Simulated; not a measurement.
# Cs2Ba2H: one candidate of a structure search, part 3 of 3

The task: take a trial cell of Cs2Ba2H to zero force and stress.

DFT PBE, scalar-relativistic, plane waves, PAW. The steps go on from the part before.

### 6 Second relaxation, mesh chosen anew

input.yaml

```yaml
crystal:
  lattice:
    - [7.0072225266, 0.0, 0.0]
    - [-3.5036112633, 6.068432718, 0.0]
    - [0.0, 0.0, 9.1254160706]
  atoms:
    - { symbol: Cs, position: [0.3333333333, 0.6666666667, 0.5] }
    - { symbol: Cs, position: [0.6666666667, 0.3333333333, 0.5] }
    - { symbol: Ba, position: [0.3333333333, 0.6666666667, 0.0] }
    - { symbol: Ba, position: [0.6666666667, 0.3333333333, 0.0] }
    - { symbol: H, position: [0.0, 0.0, 0.0] }
basis:
  ecutwfc: 420
kpoints:
  mp_grid: { grid: [6, 6, 4] }
hamiltonian:
  xc: pbe
scf:
  occupations: { method: gaussian, width: 0.1 }
output:
  forces: true
  stress: true
  eigenvalues: true
  write_density: true
  write_potential: true
  elf: true
  volumetric_format: npy
relax:
  adjacent_minimum: "off"
  f_tol: 0.01
  max_steps: 80
  cell: { stress_tol: 0.05 }
```

Started as:

```console
$ dft run input.yaml --threads 1 --pin off --max-ram 2048MiB --backend cpu --events-out ev --progress --plain --runs-dir out
```

Standard output, shortened:

```text
Warning: RAYON_NUM_THREADS=1 ignored (pool sized by the plan → 1); use --threads N
[...]
Pseudopotentials: kind: paw
Pseudopotential: Cs, paw, valence charge 9, recommended cutoff 420 eV (normal), Cs.paw
Pseudopotential: Ba, paw, valence charge 10, recommended cutoff 420 eV (normal), Ba.paw
Pseudopotential: H, paw, valence charge 1, recommended cutoff 420 eV (normal), H.paw
Functional definition: PBE
[...]
Crystal: 5 atoms, lattice volume = 388.039 Å³
[...]
  cell:  # Å, volume = 388.0388 Å³
    - [7.007222526596433, 0.0, 0.0]
    - [-3.5036112632982164, 6.0684327180030895, 0.0]
    - [0.0, 0.0, 9.1254160706]
  atoms:
    - { symbol: Cs, position: [0.33333333333333326, 0.6666666666666665, 0.5] }
    - { symbol: Cs, position: [0.6666666666666665, 0.33333333333333326, 0.5] }
    - { symbol: Ba, position: [0.33333333333333326, 0.6666666666666665, 0.0] }
    - { symbol: Ba, position: [0.6666666666666665, 0.33333333333333326, 0.0] }
    - { symbol: H, position: [0.0, 0.0, 0.0] }
```

It took 39 s on 1 thread of Arm Neoverse V1, shared host; peak memory 0.62 GiB.

Step by step:

```csv
step,E - E(step 1) (eV/cell),largest force component (eV/Å),pressure (GPa),volume (Å³)
1,0.0000,0.0000,0.00,388.04
2,0.0000,0.0000,0.00,388.04
```

Step 1 is the start. Step 2 repeats the geometry before it on a plane-wave basis chosen anew for that cell, so its energy need not be comparable with the rows above.

|  | before | after | change |
| --- | --- | --- | --- |
| a (Å) | 7.007 | 7.007 | 0.0 % |
| b (Å) | 7.007 | 7.007 | 0.0 % |
| c (Å) | 9.125 | 9.125 | 0.0 % |
| volume (Å³/atom) | 77.61 | 77.61 | 0.0 % |
| shortest distance (Å) | 4.046 | 4.046 | 0.0 % |
| space group (0.01 Å) | P6/mmm | P6/mmm | same |

The run keeps the 24 symmetry operations of the start, so it could not have lowered the symmetry.

Density in a lattice plane of the grid's cell (edges 7.01 and 7.01 Å, at 0.000 of the third edge), which holds Ba and H.

Ten even steps from ' ' (0.02 e/Å³) to '@' (1.48 e/Å³):
```
==::                                        ::==
..                                          ....
                ..::----::..                    
            ..--**##%%**--..                    
          ..==%%@@%%@@%%==..                    
        ..==@@##----%%%%--..                    
      ..--##%%--..++@@**::                      
      ..==%%%%**##%%**::                        
      ..==##@@@@%%++::              ......      
      ..::======::..          ..::======::..    
        ......              ::++%%@@@@##==..    
                          ::**%%##**%%%%==..    
                        ::**@@++..--%%##--..    
                      ..--%%%%----##@@==..      
                      ..==%%@@%%@@%%==..        
                      ..--**%%##**--..          
                      ..::----::..              
......                                          
====::                                        ::
@@++..                                      ..++
```
Columns run along the first of these edges and rows up along the second, over one cell in 24 and 20 even steps from the bottom left corner. Atoms in the plane (fractional): Ba at (0.33, 0.67), Ba at (0.67, 0.33), H at (0.00, 0.00).

ELF in the same plane.

Ten even steps from '0' (0.02) to '9' (1.00):
```
999952100000000001269999
999620001223210001379999
975200125677631001369999
531001478888851001257887
110015886568851001123332
100158830058840001111111
100378500278620010000000
101588523786200000011000
101588888862000123454210
001478887410001478887410
101245432100026888888510
100011000000268732588510
100000001002687200587300
111111110004885003885100
123332110015886568851001
578875210015888887410013
999996310013677652100257
999997310001232210002699
999996210000000000125999
999984111111011111148999
```
Columns run along the first of these edges and rows up along the second, over one cell in 24 and 20 even steps from the bottom left corner. Atoms in the plane (fractional): Ba at (0.33, 0.67), Ba at (0.67, 0.33), H at (0.00, 0.00).

Both are smooth fields of the valence electrons: close to the nuclei they are not physical.

Maxima of ELF outside the ion cores: 1.00 at H; 0.65 between the atoms, 2.8 Å from Ba.

### 7 Results

What follows sums up all 3 parts. Changes of volume or cell count from the first structure of part 1.

| quantity | value |
| --- | --- |
| symmetry at the end (tolerance 0.05 Å) | space group P6/mmm (No. 191) |
| conventional cell | a = 7.007 Å, b = 7.007 Å, c = 9.125 Å, α = 90.00°, β = 90.00°, γ = 120.00° |
| volume | 77.61 Å³/atom |
| energy over the elements (uncorrected; H, N, O, F and Cl as molecules) | +0.67 eV/atom |
| gap on the mesh | none (metal) |

What this shows: The space group P6/mmm (No. 191) is kept, and the volume per atom grows by 116.6 % from the first guess. With a positive formation energy it can't be a ground state. No finished test with a distortion of lower symmetry is shown, so the end may be a saddle point.
